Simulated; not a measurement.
**MoSeS (1T monolayer (Janus) type, one sheet): Wannier inputs, tried as typed**

Aim: run 5 Wannier inputs for MoSeS (1T monolayer (Janus) type, one sheet) as typed, and read from each log whether it ends well.

Method: plane waves, PAW; the settings change from run to run, as each input shows.

1 further run of the same task is left out (it didn't finish).

## Step 1: The structure to begin with

Symmetry: P3m1, No. 156, trigonal system. The conventional cell has a = 3.253 Å, b = 3.253 Å, c = 30.291 Å, α = 90.00°, β = 90.00°, γ = 120.00°. Around Mo (site symmetry 3m) lie 3 S at 2.41 Å and 3 Se at 2.56 Å. S (site symmetry 3m) is surrounded by 3 Mo at 2.41 Å. Se (site symmetry 3m) is surrounded by 3 Mo at 2.56 Å.

Structure file:

```
CELL_PARAMETERS angstrom
3.25254 0.00000 0.00000
-1.62627 2.81678 0.00000
0.00000 0.00000 30.29136
ATOMIC_POSITIONS crystal
Mo 0.00000 0.00000 0.29962
S 0.33333 0.66667 0.34954
Se 0.66667 0.33333 0.24218
```

Cell and atoms come from an earlier r2SCAN relaxation. No spin polarisation is used; should the compound be magnetic, its bands and low-energy spectrum would differ. The cell holds one sheet and vacuum, and is periodic in the plane alone; ε, where given, is a mean over the whole height of the cell, so ε₂ and ε₁ − 1 scale inversely with that height and aren't the sheet's own values.

## Step 2: Try 1

The input, input.yaml:

```yaml
crystal:
  lattice:
    - [3.2525386376, 0.0, 0.0]
    - [-1.6262693188, 2.816781087, 0.0]
    - [0.0, 0.0, 30.2913619384]
  atoms:
    - { symbol: Mo, position: [0.0, 0.0, 0.299619772] }
    - { symbol: S, position: [0.3333333333, 0.6666666667, 0.349539633] }
    - { symbol: Se, position: [0.6666666667, 0.3333333333, 0.2421838122] }
  periodic: [true, true, false]
kpoints:
  mp_grid: { grid: [9, 9, 1] }
  band_path:
    path:
      - [0, 0, 0]
      - [0.5, 0, 0]
      - [0.3333333333333, 0.3333333333333, 0]
      - [0, 0, 0]
    npoints: 10
hamiltonian:
  xc: pbe
scf:
  occupations: { method: fermi_dirac, width: 0.02 }
  n_extra_bands: 11
output:
  forces: false
  stress: false
  eigenvalues: true
  wannier:
    kmesh: [6, 6, 1]
    projections:
      - { species: Mo, l: d, shell: 4 }
      - { species: S, l: p, shell: 3 }
      - { species: Se, l: p, shell: 4 }
    minimise: true
    write_hr: true
    conv_tol: 1.0e-08
    max_iter: 3000
    disentanglement: { window: [-14.52, 4.48], frozen_window: [-10.52, -3.52] }
```

Standard output, shortened:

```text
scf.n_extra_bands = 11 over 18 filled bands (N_el = 36.0): the run solves 29 bands
[...]
Pseudopotentials: kind: paw
Pseudopotential: Mo, paw, valence charge 14, recommended cutoff 420 eV (normal), Mo.paw
Pseudopotential: S, paw, valence charge 6, recommended cutoff 420 eV (normal), S.paw
Pseudopotential: Se, paw, valence charge 16, recommended cutoff 420 eV (normal), Se.paw
Functional definition: PBE
[...]
Crystal: 3 atoms, lattice volume = 277.520 Å³
Basis set: ecut = 420 eV, 5537 PW (Γ)
Bands: 29, of which v1, the nominal top of the filled ones, is band 18 counted from 1 (17 counted from 0)
Symmetry: 6 space group operations
Space group: P3m1 (ITA 156), of the structure as read, at distance tolerance 6.5e-5 Å
k-points: 12 of 81 (time reversal used)
[...]
SCF iter   1: F=—  HF=-11328.755139 eV  |F-HF|=—  |Δ(HF+E_count)|=         —  Δρ=2.37e-3  dr2=8.86e-2  ethr=1.77e-3  ⟨swp⟩=14.0  Hψ=2917  notcnv=0  defer=9
[...]
SCF iter   6: F=-11328.750978 eV  HF=-11328.750978 eV  |F-HF|=2.55e-11  |Δ(HF+E_count)|=   3.88e-7  Δρ=5.48e-6  dr2=8.36e-8  ethr=2.78e-10  ⟨swp⟩=20.3  Hψ=2308  notcnv=0
[...]
NSCF: frozen V_eff on 31 k-points, pencils in batches of 32, up to order 128
NSCF: frozen V_eff on 10 k-points, pencils in batches of 32, up to order 116
WARN: eigensolver did not converge in 7 slots of this pass, the one above among them; of largest residual over every band (k=9): 3 band(s) unlocked (lowest unlocked band 26, counted from 0; max residual 9.71e-3 eV among the unlocked bands, 9.71e-3 eV over every band); of lowest unlocked [...]
the Wannier pass solved 10 of the 36 points of its mesh, and has the states at the others by symmetry: states obtained by the crystal's operations at points that were solved too leave a residual of 7.86e-14 eV (read by the count's bands and the next), within 8.33e-6 eV
NSCF: frozen V_eff on 10 k-points
the Wannier pass solved 10 of the 36 points of its mesh, and has the states at the others by symmetry: states obtained by the crystal's operations at points that were solved too leave a residual of 3.34e-13 eV (read by the count's bands and the next), within 8.33e-6 eV
SCF converged after 6 iterations
Free energy (F): -11328.750978 eV
[...]
E sigma→0 (E₀):  -11328.749841 eV
Entropy (-TS):   -0.002274 eV (-0.758 meV/atom)
Fermi energy:    -4.726388 eV
[...]
--- Band table (eV; the first three rows and the last of 12) ---
[...]
  ° read free of the cell's end (the report's vacuum.weakly_bound_levels)
Wannier search: line search 1 of at most 3000: gauge-dependent spread (as the search counts it) 0.8476813 Å², largest recent change 2.6e-1 Å² and fall left 1.4e-4 Å² against conv_tol 1.0e-8 Å², 0 stops escaped
WARN: <dir> 134 periodic images of 132 elements of H(R) lie 4.88e-4 to 1.95e-3 Å beyond their element's nearest image, near the 9.77e-4 Å window within which an element is shared among its images; whether they share it moves the interpolated H(k) by 1.0e-2 eV (Frobenius norm, root mean [...]
```

It took 6.7 s on 1 × NVIDIA H100 80GB HBM3 with 2 threads of AMD EPYC 7R13 (Zen 3), shared host; peak host memory 1.2 GiB.

The run ended, but the log doubts its result. The cause: the eigensolver left some bands unconverged. The analysis is set aside.

## Step 3: Try 2

Edit input.yaml of step 2 so:

```diff
@@ -23,3 +23,3 @@
   occupations: { method: fermi_dirac, width: 0.02 }
-  n_extra_bands: 11
+  n_extra_bands: 6
 output:
@@ -30,6 +30,3 @@
     kmesh: [6, 6, 1]
-    projections:
-      - { species: Mo, l: d, shell: 4 }
-      - { species: S, l: p, shell: 3 }
-      - { species: Se, l: p, shell: 4 }
+    projections: [{ species: Mo, l: d, shell: 4 }]
     minimise: true
@@ -38,2 +35 @@
     max_iter: 3000
-    disentanglement: { window: [-14.52, 4.48], frozen_window: [-10.52, -3.52] }
```

Standard output, shortened:

```text
scf.n_extra_bands = 6 over 18 filled bands (N_el = 36.0): the run solves 24 bands
[...]
[... 5 set-up lines as earlier in the session ...]
[...]
Crystal: 3 atoms, lattice volume = 277.520 Å³
Basis set: ecut = 420 eV, 5537 PW (Γ)
Bands: 24, of which v1, the nominal top of the filled ones, is band 18 counted from 1 (17 counted from 0)
[... 2 set-up lines as earlier in the session ...]
k-points: 12 of 81 (time reversal used)
[...]
SCF iter   1: F=—  HF=-11328.755071 eV  |F-HF|=—  |Δ(HF+E_count)|=         —  Δρ=2.37e-3  dr2=8.85e-2  ethr=1.77e-3  ⟨swp⟩=16.0  Hψ=2466  notcnv=0
[...]
SCF iter   6: F=-11328.750978 eV  HF=-11328.750978 eV  |F-HF|=8.80e-9  |Δ(HF+E_count)|=   6.25e-7  Δρ=4.85e-6  dr2=8.54e-8  ethr=2.78e-10  ⟨swp⟩=10.1  Hψ=1341  notcnv=0
[...]
NSCF: frozen V_eff on 31 k-points, pencils in batches of 32, up to order 108
NSCF: frozen V_eff on 10 k-points, pencils in batches of 32, up to order 96
[...]
WARN: eigensolver did not converge (k=0): 3 band(s) unlocked after 20 sweeps at ethr=1.02e-12 eV (storage-precision floor; scheduled 1.00e-12 eV) (lowest unlocked band 21, counted from 0; max residual 1.63e-1 eV among the unlocked bands, 1.63e-1 eV over every band; other slots of this [...]
WARN: eigensolver did not converge in 10 slots of this pass, the one above among them; of largest residual over every band (k=1): 3 band(s) unlocked (lowest unlocked band 20, counted from 0; max residual 3.04e-1 eV among the unlocked bands, 3.04e-1 eV over every band); of lowest unlocked [...]
the Wannier pass solved 10 of the 36 points of its mesh, and has the states at the others by symmetry: states obtained by the crystal's operations at points that were solved too leave a residual of 1.87e-13 eV (read by the count's bands and the next), within 8.33e-6 eV
NSCF: frozen V_eff on 10 k-points, pencils in batches of 32, up to order 108
the Wannier pass solved 10 of the 36 points of its mesh, and has the states at the others by symmetry: states obtained by the crystal's operations at points that were solved too leave a residual of 4.25e-13 eV (read by the count's bands and the next), within 8.33e-6 eV
SCF converged after 6 iterations
Free energy (F): -11328.750978 eV
[...]
E sigma→0 (E₀):  -11328.749841 eV
Entropy (-TS):   -0.002274 eV (-0.758 meV/atom)
Fermi energy:    -4.726414 eV
[...]
--- Band table (eV; the first three rows and the last of 12) ---
[... band rows left out ...]
[...]
  ° read free of the cell's end (the report's vacuum.weakly_bound_levels)
Wannier search: line search 1 of at most 3000: gauge-dependent spread (as the search counts it) 0.7018762 Å², largest recent change 1.3e-1 Å² and fall left 3.4e-4 Å² against conv_tol 1.0e-8 Å², 0 stops escaped
WARN: <dir> 12 periodic images of 12 elements of H(R) lie 4.88e-4 to 1.95e-3 Å beyond their element's nearest image, near the 9.77e-4 Å window within which an element is shared among its images; whether they share it moves the interpolated H(k) by 4.3e-2 eV (Frobenius norm, root mean [...]
```

Wall time 8.8 s (1 × NVIDIA H100 80GB HBM3 with 2 threads of AMD EPYC 7R13 (Zen 3), shared host); peak host memory 1.2 GiB.

The run ended, but the log doubts its result. The cause: the eigensolver left some bands unconverged. The analysis is set aside.

## Step 4: Try 3

Edit input.yaml of step 3 so:

```diff
@@ -20,3 +20,3 @@
 hamiltonian:
-  xc: pbe
+  xc: r2scan
 scf:
@@ -30,3 +30,7 @@
     kmesh: [6, 6, 1]
-    projections: [{ species: Mo, l: d, shell: 4 }]
+    projections:
+      - { species: S, l: s, shell: 3 }
+      - { species: S, l: p, shell: 3 }
+      - { species: Se, l: s, shell: 4 }
+      - { species: Se, l: p, shell: 4 }
     minimise: true
```

Standard output, shortened:

```text
scf.n_extra_bands = 6 over 18 filled bands (N_el = 36.0): the run solves 24 bands
[...]
[... 1 set-up line as earlier in the session ...]
Pseudopotential: Mo, paw, valence charge 14, recommended cutoff 500 eV (meta_gga), Mo.paw
Pseudopotential: S, paw, valence charge 6, recommended cutoff 500 eV (meta_gga), S.paw
Pseudopotential: Se, paw, valence charge 16, recommended cutoff 500 eV (meta_gga), Se.paw
Functional definition: r2SCAN
[...]
Crystal: 3 atoms, lattice volume = 277.520 Å³
Basis set: ecut = 500 eV, 6957 PW (Γ), exchange–correlation on 96×96×900 points (64 copies of the dense FFT grid, shifted against one another)
Bands: 24, of which v1, the nominal top of the filled ones, is band 18 counted from 1 (17 counted from 0)
[... 2 set-up lines as earlier in the session ...]
k-points: 12 of 81 (time reversal used)
[...]
SCF iter   1: F=—  HF=-11353.250875 eV  |F-HF|=—  |Δ(HF+E_count)|=         —  Δρ=6.04e-3  dr2=4.04e-1  dr2_τ=4.20e-2  ethr=1.77e-3  ⟨swp⟩=16.1  Hψ=2544  notcnv=0
[...]
WARN: eigensolver did not converge (k=0): 3 band(s) unlocked after 20 sweeps at ethr=1.04e-12 eV (storage-precision floor; scheduled 1.00e-12 eV) (lowest unlocked band 21, counted from 0; max residual 3.15e-1 eV among the unlocked bands, 3.15e-1 eV over every band; other slots of this [...]
WARN: eigensolver did not converge in 10 slots of this pass, the one above among them; of largest residual over every band (k=5): 3 band(s) unlocked (lowest unlocked band 21, counted from 0; max residual 3.92e-1 eV among the unlocked bands, 3.92e-1 eV over every band); of lowest unlocked [...]
the Wannier pass solved 10 of the 36 points of its mesh, and has the states at the others by symmetry: states obtained by the crystal's operations at points that were solved too leave a residual of 3.50e-13 eV (read by the count's bands and the next), within 8.33e-6 eV
NSCF: frozen V_eff on 10 k-points, pencils in batches of 32, up to order 120
the Wannier pass solved 10 of the 36 points of its mesh, and has the states at the others by symmetry: states obtained by the crystal's operations at points that were solved too leave a residual of 1.59e-13 eV (read by the count's bands and the next), within 8.33e-6 eV
SCF converged after 9 iterations
Free energy (F): -11353.244179 eV
[...]
E sigma→0 (E₀):  -11353.243455 eV
Entropy (-TS):   -0.001447 eV (-0.482 meV/atom)
Fermi energy:    -4.879059 eV
[...]
--- Band table (eV; the first three rows and the last of 12) ---
[... band rows left out ...]
[...]
  ° read free of the cell's end (the report's vacuum.weakly_bound_levels)
Wannier search: line search 1 of at most 3000: gauge-dependent spread (as the search counts it) 3.9888447 Å², largest recent change 8.7e-1 Å² and fall left 9.7e-2 Å² against conv_tol 1.0e-8 Å², 0 stops escaped
```

It took 11 s on 1 × NVIDIA H100 80GB HBM3 with 2 threads of AMD EPYC 7R13 (Zen 3), shared host; peak host memory 1.5 GiB.

The run ended, but the log doubts its result. The cause: the eigensolver left some bands unconverged. The analysis is set aside.

## Step 5: Try 4

Edit input.yaml of step 4 so:

```diff
@@ -23,3 +23,3 @@
   occupations: { method: fermi_dirac, width: 0.02 }
-  n_extra_bands: 6
+  n_extra_bands: 12
 output:
@@ -35,2 +35,4 @@
       - { species: Se, l: p, shell: 4 }
+      - { species: Mo, l: s, shell: 5 }
+      - { species: Mo, l: p, shell: 5 }
     minimise: true
@@ -39 +41,2 @@
     max_iter: 3000
+    disentanglement: { window: [-30.61, 11.39], frozen_window: [-12.61, -3.11] }
```

Standard output, shortened:

```text
Mo: the file doesn't list 5p, so it is added from the neutral free atom; the dataset's partial waves leave at most 1.8e-3 of an orbital's norm unspanned inside its sphere
scf.n_extra_bands = 12 over 18 filled bands (N_el = 36.0): the run solves 30 bands
[...]
[... 5 set-up lines as earlier in the session ...]
[...]
Crystal: 3 atoms, lattice volume = 277.520 Å³
Basis set: ecut = 500 eV, 6957 PW (Γ), exchange–correlation on 96×96×900 points (64 copies of the dense FFT grid, shifted against one another)
Bands: 30, of which v1, the nominal top of the filled ones, is band 18 counted from 1 (17 counted from 0)
[... 2 set-up lines as earlier in the session ...]
[...]
WARN: eigensolver did not converge in 5 slots of this pass, the one above among them; of largest residual over every band (k=9): 3 band(s) unlocked (lowest unlocked band 27, counted from 0; max residual 2.11e-3 eV among the unlocked bands, 2.11e-3 eV over every band); of lowest unlocked [...]
NSCF: frozen V_eff on 10 k-points
the Wannier pass solved 10 of the 36 points of its mesh, and has the states at the others by symmetry: states obtained by the crystal's operations at points that were solved too leave a residual of 2.93e-13 eV (read by the count's bands and the next), within 8.33e-6 eV
NSCF: frozen V_eff on 10 k-points
the Wannier pass solved 10 of the 36 points of its mesh, and has the states at the others by symmetry: states obtained by the crystal's operations at points that were solved too leave a residual of 2.06e-12 eV (read by the count's bands and the next), within 8.33e-6 eV
SCF converged after 9 iterations
Free energy (F): -11353.244179 eV
[...]
E sigma→0 (E₀):  -11353.243455 eV
Entropy (-TS):   -0.001447 eV (-0.482 meV/atom)
Fermi energy:    -4.879033 eV
[...]
--- Band table (eV; the first three rows and the last of 12) ---
[...]
  ° read free of the cell's end (the report's vacuum.weakly_bound_levels)
Wannier search: line search 1 of at most 3000: gauge-dependent spread (as the search counts it) 59.2750891 Å², largest recent change 3.5e0 Å² and fall left 1.4e1 Å² against conv_tol 1.0e-8 Å², 0 stops escaped
```

Run time: 17 s. Hardware: 1 × NVIDIA H100 80GB HBM3 with 2 threads of AMD EPYC 7R13 (Zen 3), shared host; peak host memory 1.5 GiB.

The run ended, but the log doubts its result. The cause: the eigensolver left some bands unconverged. The analysis is set aside.

## Step 6: Try 5

Edit input.yaml of step 5 so:

```diff
@@ -23,3 +23,3 @@
   occupations: { method: fermi_dirac, width: 0.02 }
-  n_extra_bands: 12
+  n_extra_bands: 6
 output:
@@ -30,9 +30,3 @@
     kmesh: [6, 6, 1]
-    projections:
-      - { species: S, l: s, shell: 3 }
-      - { species: S, l: p, shell: 3 }
-      - { species: Se, l: s, shell: 4 }
-      - { species: Se, l: p, shell: 4 }
-      - { species: Mo, l: s, shell: 5 }
-      - { species: Mo, l: p, shell: 5 }
+    projections: [{ species: Mo, l: d, shell: 4 }]
     minimise: true
@@ -41,2 +35 @@
     max_iter: 3000
-    disentanglement: { window: [-30.61, 11.39], frozen_window: [-12.61, -3.11] }
```

Standard output, shortened:

```text
scf.n_extra_bands = 6 over 18 filled bands (N_el = 36.0): the run solves 24 bands
[...]
[... 5 set-up lines as earlier in the session ...]
[...]
Crystal: 3 atoms, lattice volume = 277.520 Å³
Basis set: ecut = 500 eV, 6957 PW (Γ), exchange–correlation on 96×96×900 points (64 copies of the dense FFT grid, shifted against one another)
Bands: 24, of which v1, the nominal top of the filled ones, is band 18 counted from 1 (17 counted from 0)
[... 2 set-up lines as earlier in the session ...]
k-points: 12 of 81 (time reversal used)
[...]
SCF iter   1: F=—  HF=-11353.250875 eV  |F-HF|=—  |Δ(HF+E_count)|=         —  Δρ=6.04e-3  dr2=4.04e-1  dr2_τ=4.20e-2  ethr=1.77e-3  ⟨swp⟩=16.1  Hψ=2544  notcnv=0
[...]
SCF iter   9: F=-11353.244179 eV  HF=-11353.244179 eV  |F-HF|=3.92e-9  |Δ(HF+E_count)|=   7.89e-9  Δρ=1.31e-6  dr2=4.00e-9  dr2_τ=3.39e-10  ethr=2.78e-10  ⟨swp⟩=4.8  Hψ=743  notcnv=0
[...]
WARN: eigensolver did not converge (k=0): 3 band(s) unlocked after 20 sweeps at ethr=1.04e-12 eV (storage-precision floor; scheduled 1.00e-12 eV) (lowest unlocked band 21, counted from 0; max residual 3.15e-1 eV among the unlocked bands, 3.15e-1 eV over every band; other slots of this [...]
WARN: eigensolver did not converge in 10 slots of this pass, the one above among them; of largest residual over every band (k=5): 3 band(s) unlocked (lowest unlocked band 21, counted from 0; max residual 3.92e-1 eV among the unlocked bands, 3.92e-1 eV over every band); of lowest unlocked [...]
the Wannier pass solved 10 of the 36 points of its mesh, and has the states at the others by symmetry: states obtained by the crystal's operations at points that were solved too leave a residual of 3.50e-13 eV (read by the count's bands and the next), within 8.33e-6 eV
NSCF: frozen V_eff on 10 k-points, pencils in batches of 32, up to order 108
the Wannier pass solved 10 of the 36 points of its mesh, and has the states at the others by symmetry: states obtained by the crystal's operations at points that were solved too leave a residual of 1.33e-13 eV (read by the count's bands and the next), within 8.33e-6 eV
SCF converged after 9 iterations
Free energy (F): -11353.244179 eV
[...]
E sigma→0 (E₀):  -11353.243455 eV
Entropy (-TS):   -0.001447 eV (-0.482 meV/atom)
Fermi energy:    -4.879059 eV
[...]
--- Band table (eV; the first three rows and the last of 12) ---
[... band rows left out ...]
[...]
  ° read free of the cell's end (the report's vacuum.weakly_bound_levels)
Wannier search: line search 1 of at most 3000: gauge-dependent spread (as the search counts it) 0.6883502 Å², largest recent change 1.4e-1 Å² and fall left 4.3e-4 Å² against conv_tol 1.0e-8 Å², 0 stops escaped
WARN: <dir> 6 periodic images of 6 elements of H(R) lie 4.88e-4 to 1.95e-3 Å beyond their element's nearest image, near the 9.77e-4 Å window within which an element is shared among its images; whether they share it moves the interpolated H(k) by 4.2e-2 eV (Frobenius norm, root mean square [...]
```

Run time: 12 s. Hardware: 1 × NVIDIA H100 80GB HBM3 with 2 threads of AMD EPYC 7R13 (Zen 3), shared host; peak host memory 1.5 GiB.

The run ended, but the log doubts its result. The cause: the eigensolver left some bands unconverged. The analysis is set aside.

## Step 7: How the runs ended

```tsv
try	settings	ended	fault	time
1	PBE, 11 functions, 6×6×1, window -14.52 to 4.48 eV, frozen -10.52 to -3.52 eV	ended with warnings	the eigensolver left some bands unconverged	6.7 s
2	PBE, 5 functions, 6×6×1	ended with warnings	the eigensolver left some bands unconverged	8.8 s
3	r2SCAN, 8 functions, 6×6×1	ended with warnings	the eigensolver left some bands unconverged	11 s
4	r2SCAN, 12 functions, 6×6×1, window -30.61 to 11.39 eV, frozen -12.61 to -3.11 eV	ended with warnings	the eigensolver left some bands unconverged	17 s
5	r2SCAN, 5 functions, 6×6×1	ended with warnings	the eigensolver left some bands unconverged	12 s
```

**Reading.** 5 ended with warnings. No run passed without a fault or warning, so no result is quoted.
